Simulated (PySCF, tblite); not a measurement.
**C₇H₁₃ClGe: geometry, infrared bands and NMR shifts**

What infrared bands and NMR shifts should C₇H₁₃ClGe (`C[C@@H]1[CH2][GeH2][CH2]/C(=C/Cl)C1`) show?

Programs: tblite 0.8.0 and PySCF 2.14.0, with density-fitted response routines of our own. Each step states its level of theory. These are calculated values for one molecule in the gas phase, unless marked as measured. Atoms are numbered from 0 throughout.

### Step 1. The starting structure

22 atoms, charge 0, multiplicity 1; geometry from: force field or distance geometry start.

Bonds of the start (Å): C0–C1 1.52, C1–C2 1.53, C2–Ge3 1.95, Ge3–C4 1.97, C4–C5 1.51, C5–C6 1.32, C6–Cl7 1.76, C5–C8 1.49, C8–C1 1.53, C0–H9 1.10, C0–H10 1.12, C0–H11 1.12, C1–H12 1.09, C2–H13 1.11, C2–H14 1.11, Ge3–H15 1.54, Ge3–H16 1.56, C4–H17 1.09, C4–H18 1.10, C6–H19 1.09, C8–H20 1.12, C8–H21 1.10.

### Step 2. Geometry optimisation with GFN2-xTB

What the job is given:

```
{"job": {"kind": "relax", "xc": "GFN2-xTB", "basis": "xTB"}, "charge": 0, "multiplicity": 1}
C     -2.432100     0.722400     0.024800
C     -1.043300     0.236000    -0.339800
C     -1.053700    -1.266300    -0.072300
Ge     0.735100    -1.907000    -0.496400
C      1.898100    -0.711400     0.549900
C      1.358100     0.657200     0.189200
C      2.111400     1.542600    -0.438300
Cl     1.451000     3.133000    -0.821900
C     -0.047000     0.905500     0.610800
H     -2.618300     1.763700    -0.293900
H     -2.568200     0.617900     1.130000
H     -3.205900     0.058900    -0.433200
H     -0.815300     0.478700    -1.382400
H     -1.829300    -1.775500    -0.687800
H     -1.189600    -1.420700     1.017900
H      0.940400    -3.386100    -0.139300
H      1.013400    -1.625200    -2.001400
H      2.954500    -0.840000     0.315800
H      1.623700    -0.834200     1.611800
H      3.143600     1.332100    -0.721100
H     -0.174500     0.367700     1.589300
H     -0.262400     1.970000     0.787600
```

Run with:

```console
> OMP_NUM_THREADS=1 python probes_run.py task.json out
```

The driver reads the jobs from task.json and runs them one after another.

The log of the run:

```text
step      E/eV     max force
  0    -763.54557    1.178
  1    -763.68479    0.672
  2    -763.77116    0.494
  3    -763.80358    0.430
  4    -763.83857    0.389
  5    -763.85665    0.305
  6    -763.87783    0.302
  7    -763.89852    0.314
  8    -763.91591    0.272
  9    -763.92786    0.216
 10    -763.93537    0.176
 11    -763.94110    0.152
 12    -763.94647    0.171
 13    -763.95119    0.149
 14    -763.95484    0.141
 15    -763.95749    0.111
 16    -763.95934    0.113
 17    -763.96045    0.072
 18    -763.96113    0.066
 19    -763.96177    0.055
 20    -763.96250    0.081
 21    -763.96318    0.071
 22    -763.96368    0.056
 23    -763.96410    0.056
 24    -763.96460    0.068
 25    -763.96529    0.064
 26    -763.96605    0.060
 27    -763.96670    0.048
 28    -763.96724    0.055
 29    -763.96784    0.064
 30    -763.96859    0.061
 31    -763.96942    0.070
 32    -763.97025    0.081
 33    -763.97108    0.082
 34    -763.97201    0.073
 35    -763.97302    0.069
 36    -763.97396    0.072
 37    -763.97468    0.075
 38    -763.97522    0.064
 39    -763.97570    0.045
 40    -763.97618    0.059
 41    -763.97666    0.072
 42    -763.97705    0.060
 43    -763.97732    0.032
 44    -763.97749    0.026
 45    -763.97762    0.039
 46    -763.97773    0.038
 47    -763.97783    0.029
 48    -763.97796    0.030
 49    -763.97808    0.033
 50    -763.97822    0.035
 51    -763.97832    0.021
 52    -763.97841    0.019
 53    -763.97849    0.022
 54    -763.97856    0.028
 55    -763.97862    0.022
 56    -763.97867    0.016
 57    -763.97872    0.017
 58    -763.97877    0.020
 59    -763.97882    0.022
 60    -763.97887    0.017
 61    -763.97893    0.019
 62    -763.97901    0.020
 63    -763.97909    0.027
 64    -763.97916    0.026
 65    -763.97921    0.020
 66    -763.97926    0.013
 67    -763.97932    0.014
 68    -763.97938    0.018
 69    -763.97943    0.021
 70    -763.97947    0.020
 71    -763.97951    0.018
 72    -763.97956    0.016
 73    -763.97960    0.017
 74    -763.97964    0.017
 75    -763.97968    0.015
 76    -763.97972    0.014
 77    -763.97975    0.014
 78    -763.97978    0.012
 79    -763.97980    0.009
```

The steps of the relaxation: (not every step is listed)

```
step  energy from step 0 (eV)  largest force (eV/Å)
   0                   0.0000                1.1780
   1                  -0.1392                0.6721
   2                  -0.2256                0.4936
   3                  -0.2580                0.4303
   4                  -0.2930                0.3888
   5                  -0.3111                0.3047
   6                  -0.3323                0.3024
   7                  -0.3529                0.3140
   8                  -0.3703                0.2719
  14                  -0.4093                0.1406
  20                  -0.4169                0.0808
  26                  -0.4205                0.0599
  32                  -0.4247                0.0813
  38                  -0.4297                0.0636
  44                  -0.4319                0.0258
  50                  -0.4326                0.0346
  56                  -0.4331                0.0157
  62                  -0.4334                0.0196
  68                  -0.4338                0.0180
  74                  -0.4341                0.0171
  75                  -0.4341                0.0152
  76                  -0.4342                0.0145
  77                  -0.4342                0.0140
  78                  -0.4342                0.0121
  79                  -0.4342                0.0086
```

Distances of close pairs at the start and the end, largest changes first:

```
   bond  before (Å)  after (Å)  change (Å)
Ge3–H16       1.556      1.504      -0.052
 C6–Cl7       1.764      1.729      -0.036
 C8–H20       1.124      1.093      -0.031
 C0–H10       1.118      1.089      -0.030
 C0–H11       1.117      1.088      -0.029
 C2–Ge3       1.947      1.976      +0.029
Ge3–H15       1.535      1.509      -0.026
  C4–C5       1.515      1.491      -0.024
```

The end geometry stands in the next job.

### Step 3. Harmonic vibrations with GFN2-xTB

What the job is given:

```
{"job": {"kind": "ir", "xc": "GFN2-xTB", "basis": "xTB"}, "charge": 0, "multiplicity": 1}
C     -2.475716     0.766075     0.055151
C     -1.073102     0.243303    -0.244690
C     -1.043803    -1.281405    -0.140676
Ge     0.778260    -1.973514    -0.465975
C      1.928876    -0.684807     0.515910
C      1.351463     0.661849     0.240780
C      2.031018     1.557046    -0.465162
Cl     1.416222     3.116610    -0.887293
C     -0.053468     0.884125     0.713451
H     -2.517707     1.845818    -0.069808
H     -2.759817     0.525550     1.078145
H     -3.202135     0.315096    -0.617653
H     -0.804771     0.536020    -1.266615
H     -1.757828    -1.711120    -0.845072
H     -1.366229    -1.580022     0.860064
H      0.966576    -3.390149     0.019323
H      1.128401    -1.961594    -1.928686
H      2.972599    -0.740412     0.212924
H      1.871335    -0.902025     1.583686
H      3.031034     1.386647    -0.831287
H     -0.180818     0.451196     1.708938
H     -0.250800     1.955097     0.773694
```

The log of the run:

```text
mode    cm-1     km/mol
  1      52.6      0.23
  2      71.1      0.43
  3     121.4      0.20
  4     203.5      0.40
  5     219.1      1.74
  6     224.5      4.67
  7     233.4      0.26
  8     290.9      0.71
  9     307.9      4.68
 10     398.7     14.12
 11     404.4     14.95
 12     421.4      2.49
 13     475.0     17.66
 14     536.0     14.26
 15     555.9      0.93
 16     600.8     66.73
 17     652.2     45.14
 18     673.7    115.32
 19     759.6     19.93
 20     769.7      4.57
 21     786.1    107.46
 22     812.2     80.94
 23     835.0    192.63
 24     876.4      3.17
 25     917.6      9.59
 26     934.1      8.75
 27     983.3      0.23
 28    1028.4     19.09
 29    1071.7      5.04
 30    1090.3      7.67
 31    1119.3      1.22
 32    1145.6     11.22
 33    1156.2      6.45
 34    1191.6     83.39
 35    1219.9      1.92
 36    1234.4     12.37
 37    1277.5      0.75
 38    1290.7      3.66
 39    1330.7      4.37
 40    1336.4      9.24
 41    1415.9      2.10
 42    1442.1      3.59
 43    1457.7      0.46
 44    1474.8      6.45
 45    1500.6      1.32
 46    1503.7      3.65
 47    1683.3      5.81
 48    1924.1    378.04
 49    2005.3    482.98
 50    2917.5     30.88
 51    2940.8     27.72
 52    2951.4      6.47
 53    2961.0     82.05
 54    2966.2     30.38
 55    2994.5     26.79
 56    2995.7     30.91
 57    3023.6     44.64
 58    3029.4     46.05
 59    3035.4     27.75
 60    3077.5     13.98
```

The strongest bands and the atoms that carry them (share of the mass-weighted mode):

```csv
cm⁻¹,km/mol,atoms
674,115.3,"C2 44 %, H15 23 %, Ge3 10 %"
786,107.5,"H13 21 %, C2 21 %, H14 18 %, H16 13 %"
812,80.9,"C6 25 %, C4 14 %, H17 12 %, H18 10 %"
835,192.6,"H16 48 %, H15 43 %"
1192,83.4,"H19 28 %, C5 16 %, C4 13 %"
1924,378.0,"H15 76 %, H16 23 %"
2005,483.0,"H16 76 %, H15 23 %"
2961,82.0,"H20 76 %, H18 13 %"
```

### Step 4. Nuclear shieldings: PBE0/pcSseg-1

Same as in step 3 but for these lines:

```diff
@@ -1,2 +1,2 @@
-{"job": {"kind": "ir", "xc": "GFN2-xTB", "basis": "xTB"}, "charge": 0, "multiplicity": 1}
+{"job": {"kind": "nmr", "xc": "PBE0", "basis": "pcSseg-1"}, "charge": 0, "multiplicity": 1}
 C     -2.475716     0.766075     0.055151
```

Method: GIAO PBE0/pcSseg-1 NMR shielding, non-relativistic, gas phase.

The log of the run:

```text
coarse grid: 82128 points
cycle   1  E = -2810.6528718023  dE =  3.887e-01  |g| = 9.371e-01  |ddm| = 4.360e+00
cycle   2  E = -2810.6119292006  dE =  4.094e-02  |g| = 9.896e-01  |ddm| = 1.148e+00
cycle   3  E = -2810.7377675049  dE = -1.258e-01  |g| = 1.454e-01  |ddm| = 7.644e-01
cycle   4  E = -2810.7415182781  dE = -3.751e-03  |g| = 7.917e-02  |ddm| = 2.072e-01
cycle   5  E = -2810.7429444705  dE = -1.426e-03  |g| = 1.215e-02  |ddm| = 7.664e-02
cycle   6  E = -2810.7429781355  dE = -3.366e-05  |g| = 3.538e-03  |ddm| = 1.504e-02
cycle   7  E = -2810.7429808447  dE = -2.709e-06  |g| = 8.948e-04  |ddm| = 3.761e-03
final grid: 173080 points
cycle   8  E = -2810.7431233364  dE = -1.390e-07  |g| = 1.053e-03  |ddm| = 5.052e-03
cycle   9  E = -2810.7431231487  dE =  1.877e-07  |g| = 1.382e-03  |ddm| = 2.423e-03
cycle  10  E = -2810.7431235975  dE = -4.488e-07  |g| = 9.652e-05  |ddm| = 1.354e-03
cycle  11  E = -2810.7431235995  dE = -2.045e-09  |g| = 3.016e-05  |ddm| = 1.218e-04
cycle  12  E = -2810.7431235997  dE = -1.783e-10  |g| = 9.608e-06  |ddm| = 3.356e-05
converged SCF energy = -2810.7431235997

GIAO shielding tensors (ppm)
atom      isotropic    diamagn.    paramagn.     s11        s22        s33       span
  0 C      157.217     245.675     -88.459    133.962    149.962    187.726     53.764
  1 C      148.194     246.589     -98.395    137.583    149.898    157.102     19.519
  2 C      164.406     250.295     -85.889    151.299    155.228    186.690     35.392
  3 Ge    1471.813    2753.824   -1282.011   1401.750   1455.054   1558.636    156.886
  4 C      162.637     247.939     -85.301    148.590    153.050    186.272     37.683
  5 C       36.502     259.636    -223.135    -77.961     31.162    156.304    234.265
  6 C       67.920     249.702    -181.782    -15.936    107.988    111.708    127.644
  7 Cl     776.071    1147.538    -371.467    575.069    789.324    963.820    388.751
  8 C      143.046     247.118    -104.072    128.113    142.905    158.120     30.007
  9 H       30.297      29.291       1.006     25.087     28.621     37.182     12.096
 10 H       30.798      29.666       1.132     27.457     28.679     36.257      8.800
 11 H       30.553      29.029       1.524     26.118     28.043     37.499     11.382
 12 H       30.100      32.909      -2.810     27.684     29.336     33.279      5.595
 13 H       30.555      31.075      -0.520     24.868     29.168     37.629     12.761
 14 H       30.999      31.699      -0.700     26.414     30.194     36.390      9.976
 15 H       27.537      28.613      -1.076     21.108     21.403     40.100     18.991
 16 H       27.899      29.320      -1.421     21.978     22.478     39.243     17.266
 17 H       29.698      30.783      -1.085     24.946     28.084     36.063     11.117
 18 H       29.841      29.546       0.295     25.968     27.097     36.459     10.491
 19 H       25.886      30.789      -4.904     20.208     28.076     29.373      9.165
 20 H       30.521      32.011      -1.490     27.728     29.334     34.501      6.773
 21 H       28.700      32.227      -3.527     23.545     29.037     33.518      9.973
```

Wall time 79 s (1 thread of INTEL XEON PLATINUM 8581C at 2.10GHz, shared host); peak memory 1.2 GiB.

Shifts follow as δ = σ(reference) − σ, with reference shieldings (ppm) from runs at the same level and on the same kind of geometry: 1H TMS 31.72, 13C TMS 186.9, 73Ge GeMe4 1331, 35Cl HCl 950. The references are single molecules in the gas phase. Atoms listed in one row are averaged.

| atoms | environment | σ (ppm) | δ (ppm) |
| --- | --- | --- | --- |
| C5 | fully substituted alkene carbon | 36.5 | 150.4 |
| C6 | alkene CH | 67.9 | 119.0 |
| C8 | allylic sp3 CH2 | 143.0 | 43.9 |
| C1 | sp3 CH in a ring | 148.2 | 38.7 |
| C0 | methyl carbon | 157.2 | 29.7 |
| C4 | allylic sp3 CH2 bonded to Ge | 162.6 | 24.3 |
| C2 | sp3 CH2 bonded to Ge | 164.4 | 22.5 |
| H19 | hydrogen on an alkene CH | 25.89 | 5.83 |
| H15 | hydrogen on a germanium bonded to 2 C, in a 6-membered ring | 27.54 | 4.18 |
| H16 | hydrogen on a germanium bonded to 2 C, in a 6-membered ring | 27.90 | 3.82 |
| H21 | hydrogen on an allylic sp3 CH2 | 28.70 | 3.02 |
| H17 | hydrogen on an allylic sp3 CH2 bonded to Ge | 29.70 | 2.02 |
| H18 | hydrogen on an allylic sp3 CH2 bonded to Ge | 29.84 | 1.88 |
| H12 | hydrogen on an sp3 CH in a ring | 30.10 | 1.62 |
| H20 | hydrogen on an allylic sp3 CH2 | 30.52 | 1.20 |
| H9, H10, H11 | hydrogen on a methyl carbon | 30.55 | 1.17 |
| H13 | hydrogen on an sp3 CH2 bonded to Ge | 30.56 | 1.16 |
| H14 | hydrogen on an sp3 CH2 bonded to Ge | 31.00 | 0.72 |
| Ge3 | germanium bonded to 2 C, 2 H, in a 6-membered ring | 1472 | -141 |
| Cl7 | chlorine bonded to C | 776 | 174 |

The run also stored atomic charges by several schemes (e):

| atoms | Mulliken | IAO | Hirshfeld | ESP fit |
| --- | --- | --- | --- | --- |
| C0 | -0.18 | -0.41 | -0.12 | -0.68 |
| C1 | -0.37 | -0.08 | -0.02 | 0.51 |
| C2 | -0.42 | -0.50 | -0.15 | -0.55 |
| Ge3 | 0.44 | 0.63 | 0.34 | 0.49 |
| C4 | -0.32 | -0.49 | -0.15 | -0.54 |
| C5 | -0.33 | 0.01 | 0.00 | 0.26 |
| C6 | -0.04 | -0.21 | -0.06 | -0.40 |
| Cl7 | -0.12 | -0.05 | -0.04 | -0.07 |
| C8 | -0.03 | -0.27 | -0.08 | -0.37 |

Mayer bond orders: C0–C1 1.05, C1–C2 0.99, C2–Ge3 0.94, Ge3–C4 0.91, C4–C5 1.03, C5–C6 1.82, C6–Cl7 1.02, C5–C8 1.05, C8–C1 0.97.

Ring of atoms C1, C2, Ge3, C4, C5, C8: NICS(0) -2.7, NICS(1) -2.5, NICS(1)zz 4.3 ppm (means of both faces).

The fields below are evaluated on a grid from the run's orbitals.

Frontier orbitals at PBE0/pcSseg-1, with the share of their density that lies nearest to each atom:

```csv
orbital,energy (eV),lies on
HOMO,-6.61,"C5, C6 about 24 % each; Cl7 22 %; C4 7 %"
LUMO,0.07,"C5, C6 about 27 % each; H19 7 %"
```

ELF in a plane through or near 7 of the atoms.

Values, 10 rows by 14 columns:
```
0.00 0.00 0.00 0.00 0.00 0.00 0.00 0.00 0.00 0.00 0.00 0.00 0.00 0.00
0.00 0.00 0.00 0.00 0.27 0.63 0.52 0.21 0.00 0.00 0.00 0.00 0.00 0.00
0.00 0.00 0.00 0.01 0.19 0.82 0.90 0.75 0.04 0.00 0.00 0.00 0.00 0.00
0.00 0.00 0.14 0.91 0.76 0.43 0.06 0.10 0.28 0.15 0.99 0.86 0.00 0.00
0.00 0.00 0.00 0.05 0.16 0.57 0.65 0.45 0.49 0.53 0.86 0.40 0.02 0.00
0.00 0.00 0.79 0.99 0.64 0.58 0.06 0.27 0.57 0.60 0.73 0.81 0.11 0.00
0.00 0.00 0.01 0.07 0.42 0.37 0.23 0.90 0.62 0.46 0.01 0.03 0.00 0.00
0.00 0.00 0.00 0.04 0.78 0.94 0.53 0.19 0.16 0.18 0.02 0.00 0.00 0.00
0.00 0.00 0.00 0.02 0.92 1.00 0.83 0.03 0.00 0.00 0.00 0.00 0.00 0.00
0.00 0.00 0.00 0.00 0.00 0.00 0.00 0.00 0.00 0.00 0.00 0.00 0.00 0.00
```
The map spans 11.6 Å across and 11.8 Å up, centred on the molecule. Atoms in the plane (x, y in Å): C0 (2.6, 0.4), C1 (1.1, 0.1), C2 (0.8, -1.4), Ge3 (-1.1, -1.8), C6 (-1.8, 1.8), H9 (2.8, 1.4), H15 (-1.5, -3.2).

log10 of the density (e/Å³) in the same plane.

Ten even steps from ' ' (-4.0) to '@' (1.4):
```
                      ..                                
                ..::----::::::..                        
            ..::--==++++++====--::                      
          ..::--==++******++++==::..                    
        ..::--==++**######**++==--::........            
      ..::--==++++**####****++==----::------::..        
      ..--==++**######**++++++++++====++++++==--::      
      ..--==++**########********++++++**##**++==::..    
      ..--====++**########************######++==--::    
    ..::--==++++****####******##%%####@@@@##**==--::    
    ..::==++******##****++++**######****##****==--::    
      ::--==++******##********######**++++++==--::..    
      ..::--==++****%%@@######%%@@##**++==----::..      
        ..::--==++**@@@@%%****####****==--::....        
        ..::--==++**####**++++++++====--::..            
          ..::==++**##**++====------::::..              
          ..::--==++++++==----::......                  
            ..::::--------::....                        
                  ........                              
                                                        
```
The map spans 11.6 Å across and 11.8 Å up, centred on the molecule. Atoms in the plane (x, y in Å): C0 (2.6, 0.4), C1 (1.1, 0.1), C2 (0.8, -1.4), Ge3 (-1.1, -1.8), C6 (-1.8, 1.8), H9 (2.8, 1.4), H15 (-1.5, -3.2).

On the surface of density 0.002 e/bohr³ the electrostatic potential runs from -0.68 V near Cl7 to 0.92 V near H19.

### Step 5. Results

```
                                                              quantity                                                                 value
                             strongest single infrared mode (GFN2-xTB)                                                 2005 cm⁻¹, 483 km/mol
                                          zero-point energy (GFN2-xTB)                                                        109.9 kcal/mol
                                13C shifts against TMS (PBE0/pcSseg-1)                        150.4, 119.0, 43.9, 38.7, 29.7, 24.3, 22.5 ppm
1H shifts against TMS (PBE0/pcSseg-1, means over atoms taken as alike)  5.83, 4.18, 3.82, 3.02, 2.02, 1.88, 1.62, 1.20, 1.17, 1.16, 0.72 ppm
                             73Ge shifts against GeMe4 (PBE0/pcSseg-1)                                                              -141 ppm
                               35Cl shifts against HCl (PBE0/pcSseg-1)                                                               174 ppm
                                 surface potential, least and greatest                                                    -0.68 V and 0.92 V
```

Relaxing lowered the energy by 0.434 eV in 79 steps; the close pair that moved most is Ge3–H16, from 1.556 to 1.504 Å. All 60 modes are real, so the xTB geometry is a minimum. The strongest single mode, at 2005 cm⁻¹, moves mainly H16. GFN2-xTB is a fitted tight-binding method: band positions and strengths are rough. Its intensities can rank the bands wrongly. H19 (hydrogen on an alkene CH) lies farthest downfield among hydrogen, at 5.83 ppm; olefinic region. At PBE0/pcSseg-1: The largest span, 389 ppm, is at Cl7, where the paramagnetic term is -371 ppm. Spin-orbit coupling is left out, which matters for shieldings and couplings at and beside the heavy atoms.

Hardware used for the timed runs behind this: one thread of Intel Xeon Platinum 8581C. The machines were shared with other jobs.
